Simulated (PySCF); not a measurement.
# C2H5BCl2 (SMILES ClBCCCl) at M06-2X/6-31G(d) (spherical functions)

What is the vertical singlet–triplet gap of C2H5BCl2 at M06-2X/6-31G* (spherical functions)? Input form: a Python script.

Program for the calculation: PySCF 2.14.0.

**1. The molecule**

C2H5BCl2: 10 atoms, total charge 0, spin state singlet. As SMILES, `ClBCCCl`. The coordinates come from a GFN2-xTB relaxation. This is one conformer, not always the lowest.

Bond lengths: Cl1–B2 1.688 Å, B2–C3 1.584 Å, C3–C4 1.521 Å, C4–Cl5 1.791 Å, B2–H6 1.174 Å, C3–H7 1.094 Å, C3–H8 1.094 Å, C4–H9 1.090 Å, C4–H10 1.090 Å. Some angles: Cl1–B2–C3 121.1°, B2–C3–C4 115.8°, C3–C4–Cl5 110.8°, Cl1–B2–H6 118.7°, C3–B2–H6 120.2°, B2–C3–H7 108.8°, B2–C3–H8 109.1°, C4–C3–H7 108.9°, C4–C3–H8 108.9°, C3–C4–H9 111.5°.

**2. A single-point energy at M06-2X/6-31G(d) (spherical functions)**

Contents of start.xyz:

```xyz
10

Cl    -1.922060    -0.242990     1.508360
B     -0.243160    -0.410940     1.460330
C      0.573610    -0.097780     0.140070
C     -0.251940     0.340600    -1.060190
Cl     0.798560     0.653090    -2.476170
H      0.314900    -0.773390     2.427250
H      1.317850     0.674090     0.359430
H      1.159900    -0.979660    -0.135460
H     -0.959550    -0.431470    -1.362900
H     -0.788100     1.268440    -0.860720
```

Contents of input.py:

```python
# ClBCCCl
from pyscf import gto, dft

molecule = gto.Mole()
molecule.atom = 'start.xyz'
molecule.basis = '6-31g*'
molecule.max_memory = 1860
molecule.spin = 0
molecule.charge = 0
molecule.verbose = 3
molecule.build()

calc0 = dft.RKS(molecule)
calc0.xc = 'm06-2x'
calc0.conv_tol = 1e-10
calc0.grids.level = 0
calc0.kernel()
if not calc0.converged:
    calc0 = calc0.newton().run(calc0.mo_coeff, calc0.mo_occ)

e_tot = calc0.e_tot
print('E = %.10f Eh' % e_tot)
```

On the command line:

```sh
OMP_NUM_THREADS=1 python input.py
```

Standard output:

```text
converged SCF energy = -1024.35059339319
E = -1024.3505933932 Eh
```

It took 3.9 s on 1 thread of Arm Neoverse V1, shared host; peak memory 0.21 GiB.

**3. The triplet, same level**

Contents of job.py:

```python
from pyscf import gto, dft

molecule = gto.M(
    atom='''
Cl    -3.632167    -0.459185     2.850387
B     -0.459506    -0.776564     2.759624
C      1.083966    -0.184777     0.264694
C     -0.476098     0.643641    -2.003469
Cl     1.509060     1.234161    -4.679283
H      0.595075    -1.461495     4.586838
H      2.490376     1.273845     0.679224
H      2.191893    -1.851289    -0.255982
H     -1.813287    -0.815360    -2.575508
H     -1.489293     2.397004    -1.626525
''',
    verbose=4,
    spin=2,
    max_memory=1860,
    unit='bohr',
    basis='6-31g*',
)

mf = dft.UKS(molecule)
mf.xc = 'm06-2x'
mf.conv_tol = 1e-10
mf.grids.level = 0
mf.kernel()
if not mf.converged:
    mf = mf.newton().run(mf.mo_coeff, mf.mo_occ)

e_final = mf.e_tot
print('Final energy', e_final)
```

On the command line:

```sh
OMP_NUM_THREADS=1 python job.py
```

Standard output:

```text
PySCF version 2.14.0

[... 66 lines left out ...]
[... the frontier-level lines of each cycle are left out ...]
[... 11 lines left out ...]
[... 11 lines left out ...]
[... 11 lines left out ...]
[... 11 lines left out ...]
[... 11 lines left out ...]
[... 5 lines left out ...]

cycle= 13 E= -1024.1564627853  delta_E= -1.88e-09  |g|= 1.69e-05  |ddm|= 0.000108


cycle= 14 E= -1024.15646278594  delta_E= -6.35e-10  |g|= 5.75e-06  |ddm|= 8.64e-05


cycle= 15 E= -1024.15646278596  delta_E= -2.11e-11  |g|= 4.16e-06  |ddm|= 1.53e-05


Extra cycle  E= -1024.15646278597  delta_E= -1.64e-11  |g|= 3.58e-06  |ddm|= 1.04e-05
converged SCF energy = -1024.15646278597  <S^2> = 2.005924  2S+1 = 3.0039467
Final energy -1024.1564627859739
```

It took 6.9 s on 1 thread of Arm Neoverse V1, shared host; peak memory 0.21 GiB.

**4. Outcome**

Level: M06-2X/6-31G* (spherical functions).

| quantity | value |
| --- | --- |
| singlet: total energy | -1024.35059 Eh |
| singlet: dipole moment | 1.67 D |
| singlet: HOMO energy | -9.46 eV |
| singlet: LUMO energy | -0.41 eV |
| singlet: HOMO–LUMO gap | 9.04 eV |
| triplet: total energy | -1024.15646 Eh |
| triplet: dipole moment | 0.50 D |
| triplet: HOMO energy (highest over α and β) | -4.49 eV |
| triplet: ⟨S²⟩ | 2.006 |
| vertical energy of the triplet above the singlet | 5.283 eV |

What this shows: At this shape the triplet lies 5.28 eV (122 kcal/mol) above the singlet. Mulliken charges (triplet) run from -0.41 on C4 to +0.21 on H10.
